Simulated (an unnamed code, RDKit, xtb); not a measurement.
**C3H9BO2Si: ranking a sample of isomers**

Which of a sample of isomers of C3H9BO2Si is the most stable in the gas at 298.15 K, and what are its properties? The sample is small against all isomers, and the most stable one of this formula need not be in it.

Plan: many cheap relaxations first (GFN2-xTB), then density-functional screening, relaxation at PBE0-D3(BJ)/def2-SVP, vibrations (at GFN2-xTB) and a final energy. The numbers are computed, not measured.

### 1 Possible bonding patterns

Isomers were taken from a list of plausible structures; this is a sample, not all of them. That gives 14 candidates.

| label | SMILES | spin |
| --- | --- | --- |
| c087 | BOC/C=C/O[SiH3] | singlet |
| c123 | C=CC[SiH2]B(O)O | singlet |
| c134 | [SiH3]C[C@@H]1COBO1 | singlet |
| c287 | COB1CCO[SiH2]1 | singlet |
| c353 | OB(O)[SiH2]C1CC1 | singlet |
| c505 | C=C(C[SiH3])B(O)O | singlet |
| c560 | C[SiH2][C@@H]1COBO1 | singlet |
| c658 | OB(O[SiH3])C1CC1 | singlet |
| c660 | [SiH3]B1OCCCO1 | singlet |
| c736 | C=C[SiH2]B(O)OC | singlet |
| c870 | C=C(C)OB(O)[SiH3] | singlet |
| c894 | C[Si@@H]1C[C@@H]1B(O)O | singlet |
| c942 | [SiH3]C1COBOC1 | singlet |
| c990 | OB(O)C1C[SiH2]C1 | singlet |

Candidates are built by distance geometry, with a force field where one applies, in up to four conformers (letters a to d).

### 2 Search with GFN2-xTB

All 45 starts are relaxed the same way. One of them, c087b (taken from a list of plausible isomers, embedded by distance geometry and UFF), in full:

start.xyz

```xyz
16
c087b
C      0.165291     0.278238     0.174175
C     -0.536119    -0.965021    -0.232862
C     -1.307515    -1.036908    -1.293119
B     -0.190973     2.483640     0.870177
O     -0.884004     1.216968     0.533323
O     -1.963689    -2.217847    -1.711846
Si    -1.868614    -3.765708    -0.921895
H      0.014866     3.345269     0.081297
H      0.052271     2.714178     2.015847
H      0.733687     0.618750    -0.665172
H      0.741629     0.105273     1.104668
H     -0.400778    -1.841217     0.428265
H     -1.443403    -0.186711    -1.891389
H     -2.665186    -4.751655    -1.746399
H     -0.484018    -4.269943    -0.865761
H     -2.455227    -3.688429     0.419123
```

Launch:

```sh
xtb start.xyz --gfn 2 --opt
```

The log of the run (excerpt; [...] marks lines left out):

```text
* xtb version 6.7.1
[...]
          :  # basis functions                  43          :
[...]
          :  # electrons                        40          :
[...]
          :  Hamiltonian                  GFN2-xTB          :
[...]
          :  net charge                          0          :
          :  unpaired electrons                  0          :
[...]
   *** convergence criteria satisfied after 12 iterations ***
[...]
   *** GEOMETRY OPTIMIZATION CONVERGED AFTER 37 ITERATIONS ***
[...]
   *** convergence criteria satisfied after 3 iterations ***
[...]
         ::                     SUMMARY                     ::
         :::::::::::::::::::::::::::::::::::::::::::::::::::::
         :: total energy             -22.179464735765 Eh    ::
         :: gradient norm              0.000632302934 Eh/a0 ::
         :: HOMO-LUMO gap              4.817035922636 eV    ::
         ::.................................................::
         :: SCC energy               -22.415955479110 Eh    ::
         :: -> isotropic ES            0.063491115891 Eh    ::
         :: -> anisotropic ES          0.006623159652 Eh    ::
         :: -> anisotropic XC          0.002274141393 Eh    ::
         :: -> dispersion             -0.010016316874 Eh    ::
         :: repulsion energy           0.236490743345 Eh    ::
         :: add. restraining           0.000000000000 Eh    ::
         :: total charge               0.000000000000 e     ::
         :::::::::::::::::::::::::::::::::::::::::::::::::::::
[...]
        20        2.0000           -0.3969196             -10.8007 (HOMO)
        21                         -0.2198967              -5.9837 (LUMO)
[...]
     #   Z          covCN         q      C6AA      α(0)
     1   6          3.696     0.074    19.501     6.317
     2   6          2.885    -0.091    30.283     9.022
     3   6          2.823     0.098    25.827     8.327
     4   5          2.678     0.315    16.925     6.914
     5   8          1.638    -0.286    18.783     5.850
     6   8          1.624    -0.332    19.598     5.975
     7  14          3.585     0.504    98.237    19.050
     8   1          0.934    -0.121     6.372     3.947
     9   1          0.938    -0.090     5.211     3.569
    10   1          0.924     0.035     2.514     2.480
    11   1          0.924     0.054     2.268     2.355
    12   1          0.926     0.054     2.276     2.359
    13   1          0.925     0.046     2.374     2.409
    14   1          0.921    -0.082     4.979     3.490
[...]
     #   Z sym  total        # sym  WBO       # sym  WBO       # sym  WBO
 ---------------------------------------------------------------------------
     1   6      3.950 --     2      1.010    10      0.967    11      0.958
                             5      0.958
     2   6      3.979 --     3      1.842     1      1.010    12      0.963
     3   6      3.937 --     2      1.842     6      1.093    13      0.951
     4   5      3.311 --     5      1.352     8      0.959     9      0.958
     5   8      2.376 --     4      1.352     1      0.958
     6   8      2.368 --     3      1.093     7      1.070
     7  14      3.812 --     6      1.070    16      0.896    15      0.895
                            14      0.895
     8   1      0.985 --     4      0.959
     9   1      0.992 --     4      0.958
    10   1      0.999 --     1      0.967
    11   1      0.997 --     1      0.958
[...]
molecular dipole:
                 x           y           z       tot (Debye)
 q only:        0.157      -0.560      -0.155
   full:        0.349      -0.408      -0.319       1.587
molecular quadrupole (traceless):
[...]
          | TOTAL ENERGY              -22.179464735765 Eh   |
          | GRADIENT NORM               0.000632302934 Eh/α |
          | HOMO-LUMO GAP               4.817035922636 eV   |
           -------------------------------------------------
[...]
```

### 3 The minima found

45 of the 45 relaxations converged; 8 ended on a minimum already found. 37 distinct structures remain, the lowest 22 here:

| label | start | SMILES after | spin | energy (kcal/mol) |
| --- | --- | --- | --- | --- |
| c658d | drawn | OB(O[SiH3])C1CC1 | singlet | 0.0 |
| c658b | drawn | OB(O[SiH3])C1CC1 | singlet | 0.7 |
| c658a | drawn | OB(O[SiH3])C1CC1 | singlet | 2.7 |
| c658c | drawn | OB(O[SiH3])C1CC1 | singlet | 3.3 |
| c942a | drawn | [SiH3]C1COBOC1 | singlet | 20.6 |
| c134a | drawn | [SiH3]C[C@@H]1COBO1 | singlet | 20.8 |
| c134d | drawn | [SiH3]C[C@@H]1COBO1 | singlet | 21.3 |
| c942b | drawn | [SiH3]C1COBOC1 | singlet | 21.4 |
| c134c | drawn | [SiH3]C[C@@H]1COBO1 | singlet | 22.5 |
| c560b | drawn | C[SiH2][C@@H]1COBO1 | singlet | 28.5 |
| c560c | drawn | C[SiH2][C@@H]1COBO1 | singlet | 28.6 |
| c660b | drawn | [SiH3]B1OCCCO1 | singlet | 28.9 |
| c087b | drawn | BOC/C=C/O[SiH3] | singlet | 34.6 |
| c087a | drawn | BOC/C=C/O[SiH3] | singlet | 36.2 |
| c287a | drawn | COB1CCO[SiH2]1 | singlet | 36.7 |
| c990a | drawn | OB(O)C1C[SiH2]C1 | singlet | 46.6 |
| c990b | drawn | OB(O)C1C[SiH2]C1 | singlet | 47.8 |
| c870d | drawn | C=C(C)OB(O)[SiH3] | singlet | 47.9 |
| c990c | drawn | OB(O)C1C[SiH2]C1 | singlet | 48.1 |
| c505b | drawn | C=C(C[SiH3])B(O)O | singlet | 50.0 |
| c870a | drawn | C=C(C)OB(O)[SiH3] | singlet | 50.4 |
| c870b | drawn | C=C(C)OB(O)[SiH3] | singlet | 50.4 |

### 4 Screening with a density functional

A choice of the minima (the low ones first, few conformers of a pattern, up to a cap) and the lowest that fell apart get a single point at r2SCAN-D4/def2-SVP on the tight-binding geometry, and one at HF/STO-3G for comparison. The lowest singlets are also tried as triplets at the same geometry (label ending in t). Within 30 kcal/mol but not screened, among others: c658a, c658c, c134c. The first, c658d:

input.yaml

```yaml
crystal:
  periodic: [false, false, false]
  atoms:
    - {symbol: C, position_ang: [1.931264, -1.023611, 0.046288]}
    - {symbol: C, position_ang: [2.134766, -2.095212, -0.998626]}
    - {symbol: C, position_ang: [1.383303, -2.418376, 0.242412]}
    - {symbol: B, position_ang: [0.976029, 0.198144, -0.210212]}
    - {symbol: O, position_ang: [1.308330, 1.378845, 0.357649]}
    - {symbol: O, position_ang: [-0.140990, 0.120698, -0.958878]}
    - {symbol: Si, position_ang: [-1.220377, -0.593995, -1.909466]}
    - {symbol: H, position_ang: [0.701889, 2.099581, 0.180127]}
    - {symbol: H, position_ang: [-0.573836, -0.968912, -3.168609]}
    - {symbol: H, position_ang: [-1.771988, -1.773069, -1.238749]}
    - {symbol: H, position_ang: [-2.241332, 0.434118, -2.110949]}
    - {symbol: H, position_ang: [2.806990, -0.790200, 0.640023]}
    - {symbol: H, position_ang: [3.129269, -2.496454, -1.123225]}
    - {symbol: H, position_ang: [1.579068, -2.007232, -1.919634]}
    - {symbol: H, position_ang: [0.314711, -2.551843, 0.170806]}
    - {symbol: H, position_ang: [1.853464, -3.043936, 0.986275]}
basis:
  gaussian:
    orbitals: def2-SVP
hamiltonian:
  xc: r2scan
  dispersion: d4
scf:
  lower_state_search: "off"
```

Launch:

```sh
dft run input.yaml --threads 4 --pin off --max-ram 7830MiB --events-out events.jsonl --progress --plain --runs-dir runs
```

The log of the run (excerpt; [...] marks lines left out):

```text
Warning: RAYON_NUM_THREADS=4 ignored (pool sized by the plan → 4); use --threads N
Functional definition: r2SCAN
  name "r2SCAN"
[...]
1632 factors; their error is unknown
[...]
mean field -15895.06975390 eV, -584.1330393905 hartree, gradient 2.2e-6 eV, S^2 0.000000; 0 other end points of the search recorded, 0 dependent functions left out
reference -15895.06976603 eV, -584.1330398363 hartree; 31, 31 occupied and 116, 116 virtual orbitals, 1632 factors
Total energy: -15895.16894898 eV, -584.1366847426 hartree
Checks for a lower state left out: stability, starts, cluster_reference, orbital_swaps, neighbouring_geometries, increment
```

Run time: 2 s. Hardware: 4 threads of Arm Neoverse V1, shared host; peak memory 0.2 GiB.

Relative energies in kcal/mol, each column from its lowest structure that stays in one piece:

| label | SMILES | spin | GFN2-xTB | HF/STO-3G | r2SCAN-D4/def2-SVP |
| --- | --- | --- | --- | --- | --- |
| c658b | OB(O[SiH3])C1CC1 | singlet | 0.7 | 32.2 | 0.0 |
| c658d | OB(O[SiH3])C1CC1 | singlet | 0.0 | 33.8 | 0.4 |
| c560b | C[SiH2][C@@H]1COBO1 | singlet | 28.5 | 0.0 | 19.6 |
| c560c | C[SiH2][C@@H]1COBO1 | singlet | 28.6 | 0.3 | 20.6 |
| c942b | [SiH3]C1COBOC1 | singlet | 21.4 | 8.3 | 22.3 |
| c134d | [SiH3]C[C@@H]1COBO1 | singlet | 21.3 | 7.5 | 22.8 |
| c134a | [SiH3]C[C@@H]1COBO1 | singlet | 20.8 | 6.8 | 23.5 |
| c942a | [SiH3]C1COBOC1 | singlet | 20.6 | 11.6 | 23.9 |
| c660b | [SiH3]B1OCCCO1 | singlet | 28.9 | 11.2 | 24.1 |
| c658bt | OB(O[SiH3])C1CC1 | triplet | – | – | 163.1 |
| c560bt | C[SiH2][C@@H]1COBO1 | triplet | – | – | 165.2 |

### 5 Third filter: density-functional geometries

3 candidates are relaxed at PBE0-D3(BJ)/def2-SVP (chosen among the lowest in one piece, one conformer a pattern). The first, c658b:

input.yaml

```yaml
crystal:
  periodic: [false, false, false]
  atoms:
    - {symbol: C, position_ang: [0.290590, -1.041238, -0.940167]}
    - {symbol: C, position_ang: [-0.046299, 0.322013, -1.500647]}
    - {symbol: C, position_ang: [0.722393, -0.639074, -2.332852]}
    - {symbol: B, position_ang: [1.347810, -1.196060, 0.211081]}
    - {symbol: O, position_ang: [2.390508, -0.338442, 0.269056]}
    - {symbol: O, position_ang: [1.240487, -2.166080, 1.142142]}
    - {symbol: Si, position_ang: [0.511110, -3.449469, 1.779292]}
    - {symbol: H, position_ang: [2.995744, -0.492757, 0.995276]}
    - {symbol: H, position_ang: [1.582375, -4.434504, 1.927778]}
    - {symbol: H, position_ang: [-0.558951, -3.966160, 0.923026]}
    - {symbol: H, position_ang: [-0.022639, -2.988075, 3.060472]}
    - {symbol: H, position_ang: [-0.539572, -1.738909, -0.904417]}
    - {symbol: H, position_ang: [-1.076073, 0.522829, -1.755428]}
    - {symbol: H, position_ang: [0.481423, 1.167586, -1.088972]}
    - {symbol: H, position_ang: [0.230167, -1.112164, -3.169340]}
    - {symbol: H, position_ang: [1.772120, -0.446484, -2.488178]}
basis:
  gaussian: {orbitals: def2-SVP}
hamiltonian: {xc: pbe0, dispersion: d3bj}
scf: {lower_state_search: off}
relax: {f_tol: 0.006}
```

Launch:

```sh
dft run input.yaml --threads 4 --pin off --max-ram 7830MiB --events-out events.jsonl --progress --plain --runs-dir runs
```

The log of the run (excerpt; [...] marks lines left out):

```text
Warning: RAYON_NUM_THREADS=4 ignored (pool sized by the plan → 4); use --threads N
[...]
Functional definition: PBE0
  name "PBE0"
[...]
1610 factors; integrals over basis functions are off by at most 4.1e-4 eV
[...]
mean field -15887.86972007 eV, -583.8684430275 hartree, gradient 6.0e-6 eV, S^2 0.000000; 0 other end points of the search recorded, 0 dependent functions left out
[...]
reference -15887.86975415 eV, -583.8684442800 hartree; 31, 31 occupied and 116, 116 virtual orbitals, 1610 factors
relax step   1: F+E_penalty+E_count = -15888.16753101 eV  Δ(F+E_penalty+E_count) = +0.000e0 eV  max|allowed force component| = 1.029e0 eV/Å  Δτ_max = 0.0000 Å  (15 SCF iters, accepted)
[...]
relax step  11: F+E_penalty+E_count = -15888.33872797 eV  Δ(F+E_penalty+E_count) = -3.848e-5 eV  max|allowed force component| = 5.977e-3 eV/Å  Δτ_max = 0.0112 Å  (13 SCF iters, accepted)
[...]
Atom 7 at     3.254566    -0.558618     0.689056 Å, force    -0.000016    -0.000129     0.000114 eV/Å
Atom 8 at     1.151999    -4.110727     2.748063 Å, force     0.000274    -0.000846     0.000898 eV/Å
Atom 9 at     0.277041    -4.326229     0.483981 Å, force    -0.000582    -0.000966    -0.000641 eV/Å
Atom 10 at    -0.776863    -2.793360     2.054139 Å, force    -0.001752     0.000187    -0.000085 eV/Å
Atom 11 at    -0.528788    -1.772735    -0.676100 Å, force    -0.000056    -0.000078    -0.000170 eV/Å
Atom 12 at    -1.141208     0.519645    -1.402120 Å, force    -0.000004     0.000051     0.000026 eV/Å
Atom 13 at     0.517789     1.147592    -0.910509 Å, force     0.000079    -0.000047     0.000078 eV/Å
Atom 14 at    -0.046198    -1.088909    -3.011788 Å, force    -0.000041     0.000071    -0.000107 eV/Å
Atom 15 at     1.607450    -0.452984    -2.512776 Å, force     0.000075     0.000068     0.000067 eV/Å
Dipole moment:    -0.028878    -0.123878     0.100990 e Å
Checks for a lower state left out: stability, starts, cluster_reference, orbital_swaps, neighbouring_geometries, increment
```

Run time: 100 s. Hardware: 4 threads of Arm Neoverse V1, shared host; peak memory 0.38 GiB.

Energy change by step (eV): 0.0000, -0.1209, -0.1402, -0.1529, -0.1634, -0.1663, -0.1668, -0.1688, -0.1710, -0.1712, -0.1712, -0.1712, -0.1713, -0.1713, -0.1715, -0.1716, -0.1720, -0.1669, -0.1485, -0.1721, -0.1725, -0.1716, -0.1730, -0.1734, -0.1738, -0.1743, -0.1748, -0.1758, -0.1773, -0.1772.

After the run. Bond lengths: C1–C2 1.517 Å, C1–C3 1.517 Å, C2–C3 1.484 Å, C1–B4 1.558 Å, B4–O5 1.361 Å, B4–O6 1.374 Å, O6–Si7 1.670 Å, O5–H8 0.964 Å, Si7–H9 1.488 Å, Si7–H10 1.493 Å, Si7–H11 1.493 Å, C1–H12 1.096 Å, C2–H13 1.093 Å, C2–H14 1.093 Å, C3–H15 1.093 Å, C3–H16 1.093 Å. Some angles: C1–C2–C3 60.7°, C2–C1–C3 58.5°, C2–C1–B4 118.8°, C3–C1–B4 118.7°, C1–C3–C2 60.7°, C1–B4–O5 118.7°, C1–B4–O6 123.4°, O5–B4–O6 117.9°, B4–O6–Si7 131.7°, C1–C2–H13 117.3°.

### 6 The relaxed candidates

| label | spin | r2SCAN-D4/def2-SVP (kcal/mol) | PBE0-D3(BJ)/def2-SVP, relaxed (kcal/mol) | time |
| --- | --- | --- | --- | --- |
| c658b | singlet | 0.0 | 0.0 | 100 s |
| c560b | singlet | 19.6 | 20.7 | 39 s |
| c942b | singlet | 22.3 | 23.6 | 22 s |

c658b: Bond lengths: C1–C2 1.517 Å, C1–C3 1.517 Å, C2–C3 1.484 Å, C1–B4 1.558 Å, B4–O5 1.361 Å, B4–O6 1.374 Å, O6–Si7 1.670 Å, O5–H8 0.964 Å, Si7–H9 1.488 Å, Si7–H10 1.493 Å, Si7–H11 1.493 Å, C1–H12 1.096 Å, C2–H13 1.093 Å, C2–H14 1.093 Å, C3–H15 1.093 Å, C3–H16 1.093 Å. Some angles: C1–C2–C3 60.7°, C2–C1–C3 58.5°, C2–C1–B4 118.8°, C3–C1–B4 118.7°, C1–C3–C2 60.7°, C1–B4–O5 118.7°, C1–B4–O6 123.4°, O5–B4–O6 117.9°, B4–O6–Si7 131.7°, C1–C2–H13 117.3°.

c560b: Bond lengths: C2–C3 1.541 Å, C3–O5 1.421 Å, B4–O5 1.360 Å, C2–O6 1.439 Å, B4–O6 1.363 Å, C1–Si7 1.872 Å, C2–Si7 1.904 Å, C1–H8 1.101 Å, C1–H9 1.100 Å, C1–H10 1.101 Å, Si7–H11 1.499 Å, Si7–H12 1.496 Å, C2–H13 1.106 Å, C3–H14 1.100 Å, C3–H15 1.105 Å, B4–H16 1.200 Å. Some angles: C2–C3–O5 104.9°, C3–C2–O6 104.0°, C3–C2–Si7 116.3°, O6–C2–Si7 108.8°, C3–O5–B4 107.9°, O5–B4–O6 113.7°, C2–O6–B4 107.5°, C1–Si7–C2 109.9°, C2–C3–H14 112.6°, C2–C3–H15 113.0°.

c942b: Bond lengths: C1–C2 1.523 Å, C1–C3 1.523 Å, C2–O5 1.412 Å, B4–O5 1.359 Å, C3–O6 1.412 Å, B4–O6 1.359 Å, C1–Si7 1.896 Å, Si7–H8 1.494 Å, Si7–H9 1.496 Å, Si7–H10 1.494 Å, C1–H11 1.107 Å, C2–H12 1.106 Å, C2–H13 1.102 Å, B4–H14 1.205 Å, C3–H15 1.106 Å, C3–H16 1.102 Å. Some angles: C1–C2–O5 111.9°, C2–C1–C3 109.0°, C2–C1–Si7 112.7°, C3–C1–Si7 112.7°, C1–C3–O6 111.9°, C2–O5–B4 120.3°, O5–B4–O6 123.0°, C3–O6–B4 120.4°, C1–C2–H12 110.4°, C1–C2–H13 111.0°.

### 7 Are they minima? Harmonic frequencies

The lowest few in one piece go on as finalists. In this search the thermal terms come from GFN2-xTB at its own nearest minimum. The first, c658b:

start.xyz

```xyz
16
c658b
C      0.309713    -1.077693    -0.799607
C     -0.075306     0.308004    -1.282465
C      0.568081    -0.637018    -2.228388
B      1.521019    -1.225009     0.169482
O      2.570218    -0.368546     0.037924
O      1.588822    -2.179225     1.155835
Si     0.522858    -3.381178     1.613395
H      3.254566    -0.558618     0.689056
H      1.151999    -4.110727     2.748063
H      0.277041    -4.326229     0.483981
H     -0.776863    -2.793360     2.054139
H     -0.528788    -1.772735    -0.676100
H     -1.141208     0.519645    -1.402120
H      0.517789     1.147592    -0.910509
H     -0.046198    -1.088909    -3.011788
H      1.607450    -0.452984    -2.512776
```

Launch:

```sh
xtb start.xyz --gfn 2 --ohess tight
```

The log of the run (excerpt; [...] marks lines left out):

```text
* xtb version 6.7.1
[...]
          :  # basis functions                  43          :
[...]
          :  # electrons                        40          :
[...]
          :  Hamiltonian                  GFN2-xTB          :
[...]
          :  net charge                          0          :
          :  unpaired electrons                  0          :
[...]
   *** convergence criteria satisfied after 13 iterations ***
[...]
   *** GEOMETRY OPTIMIZATION CONVERGED AFTER 15 ITERATIONS ***
[...]
   *** convergence criteria satisfied after 3 iterations ***
[...]
         ::                     SUMMARY                     ::
         :::::::::::::::::::::::::::::::::::::::::::::::::::::
         :: total energy             -22.233504342588 Eh    ::
         :: gradient norm              0.000113583750 Eh/a0 ::
         :: HOMO-LUMO gap              5.710561730297 eV    ::
         ::.................................................::
         :: SCC energy               -22.473337851902 Eh    ::
         :: -> isotropic ES            0.085068154305 Eh    ::
         :: -> anisotropic ES          0.002310913170 Eh    ::
         :: -> anisotropic XC          0.003998240328 Eh    ::
         :: -> dispersion             -0.009709687829 Eh    ::
         :: repulsion energy           0.239833509314 Eh    ::
         :: add. restraining           0.000000000000 Eh    ::
         :: total charge               0.000000000000 e     ::
         :::::::::::::::::::::::::::::::::::::::::::::::::::::
[...]
        20        2.0000           -0.3972562             -10.8099 (HOMO)
        21                         -0.1873969              -5.0993 (LUMO)
[...]
molecular dipole:
                 x           y           z       tot (Debye)
 q only:       -0.025      -0.232       0.211
   full:        0.134      -0.149       0.238       0.792
molecular quadrupole (traceless):
[...]
          | TOTAL ENERGY              -22.233504342588 Eh   |
          | TOTAL ENTHALPY            -22.106499656280 Eh   |
          | TOTAL FREE ENERGY         -22.149685416103 Eh   |
          | GRADIENT NORM               0.000113496467 Eh/α |
[...]
```

### 8 Thermal terms of the finalists

As xtb prints them, at 298.15 K, with its own treatment of low modes:

| label | SMILES | spin | lowest mode (cm⁻¹) | zero-point (kcal/mol) | G − E (kcal/mol) |
| --- | --- | --- | --- | --- | --- |
| c658b | OB(O[SiH3])C1CC1 | singlet | 26i | 73.7 | 52.6 |
| c560b | C[SiH2][C@@H]1COBO1 | singlet | 49 | 74.6 | 53.4 |
| c942b | [SiH3]C1COBOC1 | singlet | 97 | 74.3 | 54.0 |

c658b keeps an imaginary mode, a small one that points to a nearly free motion; the harmonic terms are rough for it.

(Continued in part 2 of 2.)
